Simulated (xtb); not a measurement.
**C6HF5 (pentafluorobenzene) at GFN2-xTB**

We compute a geometry optimisation of C6HF5 (pentafluorobenzene). 

The results are computed with xtb 6.7.1 later snapshot.

2 further runs of the same task are left out: 2 set aside as unsound or not needed.

### Step 1. The system as given

C6HF5 has 12 atoms, charge 0, and is taken as a singlet. SMILES: `Fc1cc(F)c(F)c(F)c1F`. All atoms were displaced at random from a relaxed shape. The run starts from this shape.

Bond lengths: F1–C2 1.401 Å, C2–C3 1.365 Å, C3–C4 1.500 Å, C4–F5 1.458 Å, C4–C6 1.379 Å, C6–F7 1.264 Å, C6–C8 1.374 Å, C8–F9 1.379 Å, C2–C10 1.346 Å, C8–C10 1.297 Å, C10–F11 1.437 Å, C3–H12 0.911 Å. Some angles: F1–C2–C3 114.7°, F1–C2–C10 119.2°, C3–C2–C10 125.2°, C2–C3–C4 110.4°, C3–C4–F5 117.4°, C3–C4–C6 122.7°, F5–C4–C6 119.9°, C4–C6–F7 115.7°, C4–C6–C8 117.4°, F7–C6–C8 126.8°.

### Step 2. A structure relaxation at GFN2-xTB

detailed.inp

```
$opt
   hessian=old
$end
```

mol.xyz

```xyz
12
start
F      2.10770    -1.77025     0.01319
C      1.06129    -0.83942     0.01731
C      1.28864     0.27830    -0.73306
C      0.11707     1.21150    -0.65015
F      0.23193     2.49469    -1.33284
C     -1.05035     0.88355     0.00585
F     -1.96166     1.75812    -0.02825
C     -1.13158    -0.36935     0.56370
F     -2.36360    -0.58917     1.14367
C     -0.12387    -1.18593     0.55334
F     -0.34648    -2.43152     1.23424
H      2.08111     0.58059    -1.06455
```

Command:

```
$ xtb mol.xyz --input detailed.inp -o tight --gfn 2 | tee mol.out
```

Log:

```text
* xtb version 6.7.1
   ID    Z sym.   atoms
    1    9 F      1, 5, 7, 9, 11
    2    6 C      2-4, 6, 8, 10
    3    1 H      12

           -------------------------------------------------
          |                Calculation Setup                |
           -------------------------------------------------

          program call               : xtb mol.xyz --input detailed.inp -o tight --gfn 2
          coordinate file            : mol.xyz
          omp threads                :                     1

           -------------------------------------------------
          |                 G F N 2 - x T B                 |
           -------------------------------------------------

      * Hamiltonian:
        H0-scaling (s, p, d)           1.850000    2.230000    2.230000
        zeta-weighting                 0.500000
      * Dispersion:
        s8                             2.700000
        a1                             0.520000
        a2                             5.000000
        s9                             5.000000
      * Repulsion:
        kExp                           1.500000    1.000000
        rExp                           1.000000
      * Coulomb:
        alpha                          2.000000
        third order                    shell-resolved
        anisotropic                    true
        a3                             3.000000
        a5                             4.000000
        cn-shift                       1.200000
        cn-exp                         4.000000
        max-rad                        5.000000

          ...................................................
          :                      SETUP                      :
          :.................................................:
          :  # basis functions                  45          :
          :  # atomic orbitals                  45          :
          :  # shells                           23          :
          :  # electrons                        60          :
          :  max. iterations                   250          :
          :  Hamiltonian                  GFN2-xTB          :
          :  restarted?                      false          :
          :  GBSA solvation                  false          :
          :  PC potential                    false          :
          :  electronic temp.          300.0000000     K    :
          :  accuracy                    1.0000000          :
          :  -> integral cutoff          0.2500000E+02      :
          :  -> integral neglect         0.1000000E-07      :
          :  -> SCF convergence          0.1000000E-05 Eh   :
          :  -> wf. convergence          0.1000000E-03 e    :
          :  Broyden damping             0.4000000          :
          :  net charge                          0          :
          :  unpaired electrons                  0          :
          ...................................................

 iter      E             dE          RMSdq      gap      omega  full diag
   1    -37.2045627 -0.372046E+02  0.498E+00    4.02       0.0  T
   2    -37.2408899 -0.363272E-01  0.257E+00    3.98       1.0  T
   3    -37.2369816  0.390831E-02  0.143E+00    3.86       1.0  T
[... 7 lines of this table left out ...]
  11    -37.2482761 -0.200934E-08  0.303E-04    4.02      95.4  T

   *** convergence criteria satisfied after 11 iterations ***

         #    Occupation            Energy/Eh            Energy/eV
      -------------------------------------------------------------
         1        2.0000           -0.9049453             -24.6248
       ...           ...                  ...                  ...
        24        2.0000           -0.5374921             -14.6259
        25        2.0000           -0.5243214             -14.2675
        26        2.0000           -0.5166373             -14.0584
[... 8 lines of this table left out ...]
        35                         -0.1377474              -3.7483
       ...                                ...                  ...
        45                          0.7310598              19.8932
      -------------------------------------------------------------
                  HL-Gap            0.1475723 Eh            4.0156 eV
             Fermi-level           -0.4004763 Eh          -10.8975 eV

 SCC (total)                   0 d,  0 h,  0 min,  0.009 sec
 SCC setup                      ...        0 min,  0.000 sec (  0.875%)
 Dispersion                     ...        0 min,  0.000 sec (  0.683%)
 classical contributions        ...        0 min,  0.000 sec (  0.094%)
 integral evaluation            ...        0 min,  0.001 sec ( 14.034%)
 iterations                     ...        0 min,  0.005 sec ( 55.280%)
 molecular gradient             ...        0 min,  0.002 sec ( 27.558%)
 printout                       ...        0 min,  0.000 sec (  1.329%)

[... 3 lines left out ...]
         :: total energy             -36.906854527875 Eh    ::
[... 32 lines left out ...]
          :   energy convergence         0.1000000E-05 Eh   :
          :   grad. convergence          0.8000000E-03 Eh/α :
[... 26 lines left out ...]
 * total energy  :   -36.9068545 Eh     change       -0.6501963E-09 Eh
[... 16 lines left out ...]
 * total energy  :   -36.9668664 Eh     change       -0.6001191E-01 Eh
[... 16 lines left out ...]
 * total energy  :   -36.9801187 Eh     change       -0.1325224E-01 Eh
[... 16 lines left out ...]
 * total energy  :   -36.9809218 Eh     change       -0.8031650E-03 Eh
[... 17 lines left out ...]
 * total energy  :   -36.9810858 Eh     change       -0.1639086E-03 Eh
[... 17 lines left out ...]
 * total energy  :   -36.9811198 Eh     change       -0.3406249E-04 Eh
[... 16 lines left out ...]
 * total energy  :   -36.9811339 Eh     change       -0.1411392E-04 Eh
[... 16 lines left out ...]
 * total energy  :   -36.9811392 Eh     change       -0.5249393E-05 Eh
[... 16 lines left out ...]
 * total energy  :   -36.9811405 Eh     change       -0.1313422E-05 Eh
[... 15 lines left out ...]
 * total energy  :   -36.9811407 Eh     change       -0.1680341E-06 Eh
[... 4 lines left out ...]
   *** GEOMETRY OPTIMIZATION CONVERGED AFTER 10 ITERATIONS ***
[... 2 lines left out ...]
 total energy gain   :        -0.0742861 Eh      -46.6153 kcal/mol
[... 15 lines left out ...]
 final structure:
[... 36 lines left out ...]
          |                Final Singlepoint                |
[... 18 lines left out ...]
          :  -> SCF convergence          0.1000000E-05 Eh   :
          :  -> wf. convergence          0.1000000E-03 e    :
[... 10 lines left out ...]
   *** convergence criteria satisfied after 3 iterations ***
[... 16 lines left out ...]
 SCC (total)                   0 d,  0 h,  0 min,  0.005 sec
 SCC setup                      ...        0 min,  0.000 sec (  1.075%)
 Dispersion                     ...        0 min,  0.000 sec (  0.680%)
 classical contributions        ...        0 min,  0.000 sec (  0.177%)
 integral evaluation            ...        0 min,  0.001 sec ( 22.176%)
 iterations                     ...        0 min,  0.001 sec ( 24.434%)
 molecular gradient             ...        0 min,  0.003 sec ( 49.277%)
 printout                       ...        0 min,  0.000 sec (  1.916%)

         :::::::::::::::::::::::::::::::::::::::::::::::::::::
         ::                     SUMMARY                     ::
         :::::::::::::::::::::::::::::::::::::::::::::::::::::
         :: total energy             -36.981140659909 Eh    ::
         :: gradient norm              0.000177257011 Eh/a0 ::
         :: HOMO-LUMO gap              4.221213486893 eV    ::
         ::.................................................::
         :: SCC energy               -37.258657848069 Eh    ::
         :: -> isotropic ES            0.045961822319 Eh    ::
         :: -> anisotropic ES          0.006139854146 Eh    ::
         :: -> anisotropic XC         -0.020956301239 Eh    ::
         :: -> dispersion             -0.009584394759 Eh    ::
         :: repulsion energy           0.277517188159 Eh    ::
         :: add. restraining           0.000000000000 Eh    ::
         :: total charge               0.000000000000 e     ::
         :::::::::::::::::::::::::::::::::::::::::::::::::::::

           -------------------------------------------------
          |                Property Printout                |
           -------------------------------------------------

    * Orbital Energies and Occupations

         #    Occupation            Energy/Eh            Energy/eV
      -------------------------------------------------------------
         1        2.0000           -0.8755551             -23.8251
       ...           ...                  ...                  ...
        18        2.0000           -0.5842099             -15.8972
        19        2.0000           -0.5828693             -15.8607
        20        2.0000           -0.5651344             -15.3781
[... 20 lines of this table left out ...]
        41                          0.3166613               8.6168
       ...                                ...                  ...
        45                          0.5847080              15.9107
      -------------------------------------------------------------
                  HL-Gap            0.1551267 Eh            4.2212 eV
             Fermi-level           -0.3816383 Eh          -10.3849 eV

     #   Z          covCN         q      C6AA      α(0)
     1   9          0.788    -0.163    10.864     3.893
     2   6          2.782     0.158    24.569     8.119
     3   6          2.917    -0.076    29.886     8.965
[... 8 lines of this table left out ...]
    12   1          0.926     0.123     1.591     1.973

 Mol. C6AA /au·bohr⁶  :       2269.389901
 Mol. C8AA /au·bohr⁸  :      54651.777491
 Mol. α(0) /au        :         71.115453

Wiberg/Mayer (AO) data.
largest (>0.10) Wiberg bond orders for each atom

 ---------------------------------------------------------------------------
     #   Z sym  total        # sym  WBO       # sym  WBO       # sym  WBO
 ---------------------------------------------------------------------------
     1   9      1.151 --     2      1.004
     2   6      3.907 --     3      1.390    10      1.334     1      1.004
     3   6      3.977 --     4      1.390     2      1.390    12      0.954
[... 8 lines of this table left out ...]
    12   1      0.985 --     3      0.954
 ---------------------------------------------------------------------------

Topologies differ in total number of bonds
Writing topology from bond orders to xtbtopo.mol

molecular dipole:
                 x           y           z       tot (Debye)
 q only:        0.665       0.179      -0.342
   full:        0.691       0.186      -0.356       2.031
molecular quadrupole (traceless):
                xx          xy          yy          xz          yz          zz
 q only:        0.220       3.560      -4.781       0.795       3.997       4.560
  q+dip:        0.296       4.947      -6.643       1.141       5.577       6.347
   full:       -0.461       5.004      -6.703       1.975       6.270       7.164

           -------------------------------------------------
          |                Geometry Summary                 |
           -------------------------------------------------

      molecular mass/u    :      168.0643720
   center of mass at/Å    :       -0.2429936      -0.0618254       0.0979110
  moments of inertia/u·Å² :        0.3443052E+03   0.4898886E+03   0.8341938E+03
rotational constants/cm⁻¹ :        0.4896131E-01   0.3441116E-01   0.2020829E-01

 * 12 selected distances

     #   Z          #   Z                                           value/Å
     1   9          2   6                                         1.3330821
     2   6          3   6                                         1.3835033
     3   6          4   6                                         1.3835556
     4   6          5   9                                         1.3331442
     4   6          6   6                                         1.3925743
     6   6          7   9                                         1.3328555
     6   6          8   6                                         1.3929478
     8   6          9   9                                         1.3312196
     2   6         10   6                                         1.3924744
     8   6         10   6                                         1.3929537 (max)
    10   6         11   9                                         1.3328955
     3   6         12   1                                         1.0778749 (min)

 * 3 distinct bonds (by element types)

   Z      Z             #   av. dist./Å        max./Å        min./Å
   1 H    6 C           1     1.0778749     1.0778749     1.0778749
   6 C    6 C           6     1.3896682     1.3929537     1.3835033
   6 C    9 F           5     1.3326394     1.3331442     1.3312196

optimized geometry written to: xtbopt.xyz

           -------------------------------------------------
          | TOTAL ENERGY              -36.981140659909 Eh   |
          | GRADIENT NORM               0.000177257011 Eh/α |
          | HOMO-LUMO GAP               4.221213486893 eV   |
           -------------------------------------------------

------------------------------------------------------------------------
------------------------------------------------------------------------
 total:
 * wall-time:     0 d,  0 h,  0 min,  0.087 sec
 *  cpu-time:     0 d,  0 h,  0 min,  0.087 sec
 * ratio c/w:     1.000 speedup
 SCF:
 * wall-time:     0 d,  0 h,  0 min,  0.009 sec
 *  cpu-time:     0 d,  0 h,  0 min,  0.009 sec
 * ratio c/w:     1.000 speedup
 ANC optimizer:
 * wall-time:     0 d,  0 h,  0 min,  0.070 sec
 *  cpu-time:     0 d,  0 h,  0 min,  0.070 sec
 * ratio c/w:     1.000 speedup
```

Standard error:

```text
normal termination of xtb
```

It also wrote xtbopt.xyz:

```text
12
 energy: -36.981140659909 gnorm: 0.000177257011 xtb: 6.7.1
F            2.07694263311937       -1.75283429018623       -0.00682425753266
C            1.06250891103281       -0.88804823043837       -0.02012440043400
C            1.21804416422576        0.33255331491577       -0.65259703007807
C            0.16174951091499        1.22606750171869       -0.66258513731227
F            0.30624925119061        2.40409446762449       -1.26974683681931
C           -1.04813175269533        0.91365093952184       -0.04789325338794
F           -2.06234695558704        1.77835521081967       -0.06044594453598
C           -1.19311344034582       -0.31843714058292        0.58554368912326
F           -2.34460006638732       -0.62937895617102        1.17676187755877
C           -0.13646932678595       -1.22593141630013        0.60218634324612
F           -0.28072698590700       -2.40335815344518        1.21002360575128
H            2.15009405722491        0.58437675252339       -1.13184865557919
```

Run time: 0.099 s. Hardware: 1 thread of Arm Neoverse V1, shared host.

Steps, from the record of the run:

| step | energy from the first frame kept (eV) |
| --- | --- |
| 0 | 0.0000 |
| 1 | -1.6330 |
| 2 | -1.9936 |
| 3 | -2.0155 |
| 4 | -2.0199 |
| 5 | -2.0209 |
| 6 | -2.0212 |
| 7 | -2.0214 |
| 8 | -2.0214 |
| 9 | -2.0214 |

After the run. Bond lengths: F1–C2 1.333 Å, C2–C3 1.384 Å, C3–C4 1.384 Å, C4–F5 1.333 Å, C4–C6 1.393 Å, C6–F7 1.333 Å, C6–C8 1.393 Å, C8–F9 1.331 Å, C2–C10 1.392 Å, C8–C10 1.393 Å, C10–F11 1.333 Å, C3–H12 1.078 Å. Some angles: F1–C2–C3 119.4°, F1–C2–C10 119.6°, C3–C2–C10 121.0°, C2–C3–C4 119.2°, C3–C4–F5 119.4°, C3–C4–C6 121.0°, F5–C4–C6 119.6°, C4–C6–F7 120.8°, C4–C6–C8 119.3°, F7–C6–C8 119.9°.

### Step 3. Outcome

At GFN2-xTB:

```
                      quantity          value
       total energy at the end   -36.98114 Eh
                 dipole moment         2.03 D
                   HOMO energy      -12.50 eV
                   LUMO energy       -8.27 eV
                 HOMO–LUMO gap        4.22 eV
             dispersion energy  -25.16 kJ/mol
mean polarisability (D4 model)     71.1 bohr³
```

In words: At the final geometry: Bond lengths: F1–C2 1.333 Å, C2–C3 1.384 Å, C3–C4 1.384 Å, C4–F5 1.333 Å, C4–C6 1.393 Å, C6–F7 1.333 Å, C6–C8 1.393 Å, C8–F9 1.331 Å, C2–C10 1.392 Å, C8–C10 1.393 Å, C10–F11 1.333 Å, C3–H12 1.078 Å. Some angles: F1–C2–C3 119.4°, F1–C2–C10 119.6°, C3–C2–C10 121.0°, C2–C3–C4 119.2°, C3–C4–F5 119.4°, C3–C4–C6 121.0°, F5–C4–C6 119.6°, C4–C6–F7 120.8°, C4–C6–C8 119.3°, F7–C6–C8 119.9°. The optimisation took 10 steps and changed the energy by -2.021 eV. Mulliken charges run from -0.16 on F5 to +0.16 on C2.
